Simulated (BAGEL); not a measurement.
**UHF/3-21G (density fitting with qzvpp-jkfit) run of C2H2FGe (SMILES C#[C][GeH][F])**

What is the vertical doublet–quartet gap of C2H2FGe at UHF/3-21G (density fitting with qzvpp-jkfit)? 

The results are computed with BAGEL 1.2.2.

**1. Starting point**

C2H2FGe has 6 atoms, charge 0, and is taken as a doublet. SMILES: `C#[C][GeH][F]`. The coordinates come from a PBE0-D4/def2-TZVP relaxation.

Bond lengths: C1–C2 1.208 Å, C2–Ge3 1.890 Å, Ge3–F4 1.742 Å, C1–H5 1.066 Å, Ge3–H6 1.546 Å. Angles: C1–C2–Ge3 172.4°, C2–Ge3–F4 106.6°, C2–C1–H5 178.7°, C2–Ge3–H6 112.0°, F4–Ge3–H6 106.4°.

**2. A single-point energy at UHF/3-21G (density fitting with qzvpp-jkfit)**

job.json reads:

```json
{ "bagel" : [

{
  "title" : "molecule",
  "basis" : "3-21g",
  "df_basis" : "qzvpp-jkfit",
  "angstrom" : true,
  "geometry" : [
    { "atom" : "C", "xyz" : [   -0.259200,    0.074500,   -1.769000 ] },
    { "atom" : "C", "xyz" : [    0.006200,    0.034600,   -0.591400 ] },
    { "atom" : "Ge", "xyz" : [    0.661100,   -0.021100,    1.180400 ] },
    { "atom" : "F", "xyz" : [   -0.021800,   -1.442400,    1.919600 ] },
    { "atom" : "H", "xyz" : [   -0.516900,    0.107000,   -2.803300 ] },
    { "atom" : "H", "xyz" : [    0.172500,    1.183400,    2.017600 ] }
  ]
},
{ "title" : "uhf", "charge" : 0, "nopen" : 1 },
{ "title" : "print", "file" : "orbitals.molden", "orbitals" : true }

]}
```

Command:

```bash
$ BAGEL_NUM_THREADS=1 BAGEL job.json > job.out
```

Output:

```text
* using 1 threads per process

  ===============================================================
  ===============================================================

  *** Geometry ***

  { "atom" : "C", "xyz" : [     -0.489817,      0.140785,     -3.342926 ] },
  { "atom" : "C", "xyz" : [      0.011716,      0.065385,     -1.117584 ] },
  { "atom" : "Ge", "xyz" : [      1.249298,     -0.039873,      2.230633 ] },
  { "atom" : "F", "xyz" : [     -0.041196,     -2.725741,      3.627518 ] },
  { "atom" : "H", "xyz" : [     -0.976799,      0.202201,     -5.297469 ] },
  { "atom" : "H", "xyz" : [      0.325978,      2.236302,      3.812711 ] },

  Number of auxiliary basis functions:      529

  Since a DF basis is specified, we compute 2- and 3-index integrals:
    o Being stored without compression. Storage requirement is 0.012 GB

  Number of basis functions:       53
  Number of electrons      :       55

    * METHOD: MOLECULE                             0.19

  *** Open-shell HF ***

  === Nuclear Repulsion ===
   231.0575954020

      * DIIS with orbital gradients will be used.

  === UHF iteration (3-21g) ===
      0      -2240.52563402          0.04444366           0.09
      1      -2240.64191239          0.02590287           0.09
      2      -2240.66856040          0.01537744           0.09
      3      -2240.68078146          0.00135339           0.09
      4      -2240.68119394          0.00080009           0.09
      5      -2240.68132837          0.00023364           0.09
      6      -2240.68138746          0.00010678           0.09
      7      -2240.68143309          0.00006227           0.09
      8      -2240.68148830          0.00004665           0.09
      9      -2240.68154437          0.00003987           0.09
     10      -2240.68167879          0.00002720           0.09
     11      -2240.68176282          0.00002262           0.09
     12      -2240.68182005          0.00001721           0.09
     13      -2240.68189243          0.00001243           0.09
     14      -2240.68191960          0.00000800           0.09
     15      -2240.68193004          0.00000574           0.09
     16      -2240.68193575          0.00000473           0.09
     17      -2240.68194249          0.00000367           0.09
     18      -2240.68194683          0.00000270           0.08
     19      -2240.68194873          0.00000143           0.09
     20      -2240.68194889          0.00000075           0.08
     21      -2240.68194893          0.00000032           0.09
     22      -2240.68194893          0.00000018           0.09
     23      -2240.68194893          0.00000011           0.09
     24      -2240.68194893          0.00000008           0.09
     25      -2240.68194893          0.00000005           0.09
     26      -2240.68194893          0.00000003           0.09
     27      -2240.68194893          0.00000003           0.09
     28      -2240.68194893          0.00000002           0.09
     29      -2240.68194893          0.00000002           0.09
     30      -2240.68194893          0.00000001           0.09
    * SCF iteration converged.

    * S^2 (UHF) is 0.8282

    * Permanent dipole moment:
           (   -0.519665,    -0.739168,     0.665404) a.u.

    * METHOD: UHF                                  2.91

    * METHOD: PRINT                                0.01

  ===============================================================
```

It took 3.3 s on 1 thread of Arm Neoverse V2, shared host; peak memory 0.093 GiB.

**3. The quartet**

input.json reads:

```json
{ "bagel" : [

{
  "title" : "molecule",
  "basis" : "3-21g",
  "df_basis" : "qzvpp-jkfit",
  "angstrom" : true,
  "geometry" : [
    { "atom" : "C", "xyz" : [   -0.259200,    0.074500,   -1.769000 ] },
    { "atom" : "C", "xyz" : [    0.006200,    0.034600,   -0.591400 ] },
    { "atom" : "Ge", "xyz" : [    0.661100,   -0.021100,    1.180400 ] },
    { "atom" : "F", "xyz" : [   -0.021800,   -1.442400,    1.919600 ] },
    { "atom" : "H", "xyz" : [   -0.516900,    0.107000,   -2.803300 ] },
    { "atom" : "H", "xyz" : [    0.172500,    1.183400,    2.017600 ] }
  ]
},
{
  "title" : "uhf",
  "nopen" : 3
},
{
  "title" : "print",
  "file" : "orbitals.molden",
  "orbitals" : true
}

]}
```

Command:

```bash
$ BAGEL_NUM_THREADS=1 BAGEL input.json > input.out
```

Output:

```text
* using 1 threads per process

  ===============================================================
  ===============================================================

  *** Geometry ***

  { "atom" : "C", "xyz" : [     -0.489817,      0.140785,     -3.342926 ] },
  { "atom" : "C", "xyz" : [      0.011716,      0.065385,     -1.117584 ] },
  { "atom" : "Ge", "xyz" : [      1.249298,     -0.039873,      2.230633 ] },
  { "atom" : "F", "xyz" : [     -0.041196,     -2.725741,      3.627518 ] },
  { "atom" : "H", "xyz" : [     -0.976799,      0.202201,     -5.297469 ] },
  { "atom" : "H", "xyz" : [      0.325978,      2.236302,      3.812711 ] },

  Number of auxiliary basis functions:      529

  Since a DF basis is specified, we compute 2- and 3-index integrals:
    o Being stored without compression. Storage requirement is 0.012 GB

  Number of basis functions:       53
  Number of electrons      :       55

    * METHOD: MOLECULE                             0.19

  *** Open-shell HF ***

  === Nuclear Repulsion ===
   231.0575954020

      * DIIS with orbital gradients will be used.

  === UHF iteration (3-21g) ===
      0      -2240.32639297          0.04261922           0.09
      1      -2240.44806911          0.02706521           0.08
      2      -2240.48424697          0.01644073           0.08
      3      -2240.50129477          0.00255130           0.09
      4      -2240.50580567          0.00162562           0.08
      5      -2240.50823684          0.00119710           0.08
      6      -2240.51003906          0.00067737           0.08
      7      -2240.51047416          0.00047044           0.08
      8      -2240.51074754          0.00025213           0.08
      9      -2240.51080114          0.00013769           0.08
     10      -2240.51081829          0.00010465           0.08
     11      -2240.51083040          0.00009472           0.08
     12      -2240.51084358          0.00008984           0.08
     13      -2240.51086569          0.00008455           0.08
     14      -2240.51090170          0.00007729           0.08
     15      -2240.51092599          0.00007198           0.08
     16      -2240.51094874          0.00006547           0.08
     17      -2240.51096408          0.00005748           0.08
     18      -2240.51097484          0.00004844           0.08
     19      -2240.51098138          0.00003778           0.08
     20      -2240.51098530          0.00002631           0.09
     21      -2240.51098650          0.00002004           0.08
     22      -2240.51098761          0.00001676           0.08
     23      -2240.51098881          0.00001424           0.08
     24      -2240.51098991          0.00001250           0.08
     25      -2240.51099102          0.00001103           0.08
     26      -2240.51099191          0.00000973           0.08
[... 47 lines of this table left out ...]
     74      -2240.51099311          0.00000004           0.08
     75      -2240.51099311          0.00000004           0.08
     76      -2240.51099311          0.00000003           0.08
     77      -2240.51099311          0.00000003           0.09
     78      -2240.51099311          0.00000002           0.09
     79      -2240.51099311          0.00000002           0.09
     80      -2240.51099311          0.00000002           0.08
     81      -2240.51099311          0.00000002           0.08
     82      -2240.51099311          0.00000002           0.08
     83      -2240.51099311          0.00000001           0.08
     84      -2240.51099311          0.00000001           0.08
     85      -2240.51099311          0.00000001           0.08
     86      -2240.51099311          0.00000001           0.08
    * SCF iteration converged.

    * S^2 (UHF) is 3.7913

    * Permanent dipole moment:
           (   -0.454202,    -0.750218,     0.849488) a.u.

    * METHOD: UHF                                  7.33

    * METHOD: PRINT                                0.01

  ===============================================================
```

Wall time 7.8 s (1 thread of Arm Neoverse V2, shared host); peak memory 0.094 GiB.

**4. Summary of results**

Level: UHF/3-21G (density fitting with qzvpp-jkfit).

```
                                        quantity           value
                           doublet: total energy  -2240.68195 Eh
                          doublet: dipole moment          2.85 D
                                   doublet: ⟨S²⟩           0.828
                           quartet: total energy  -2240.51099 Eh
                          quartet: dipole moment          3.10 D
                                   quartet: ⟨S²⟩           3.791
vertical energy of the quartet above the doublet        4.652 eV
```

In words: At this shape the quartet lies 4.65 eV (449 kJ/mol) above the doublet.
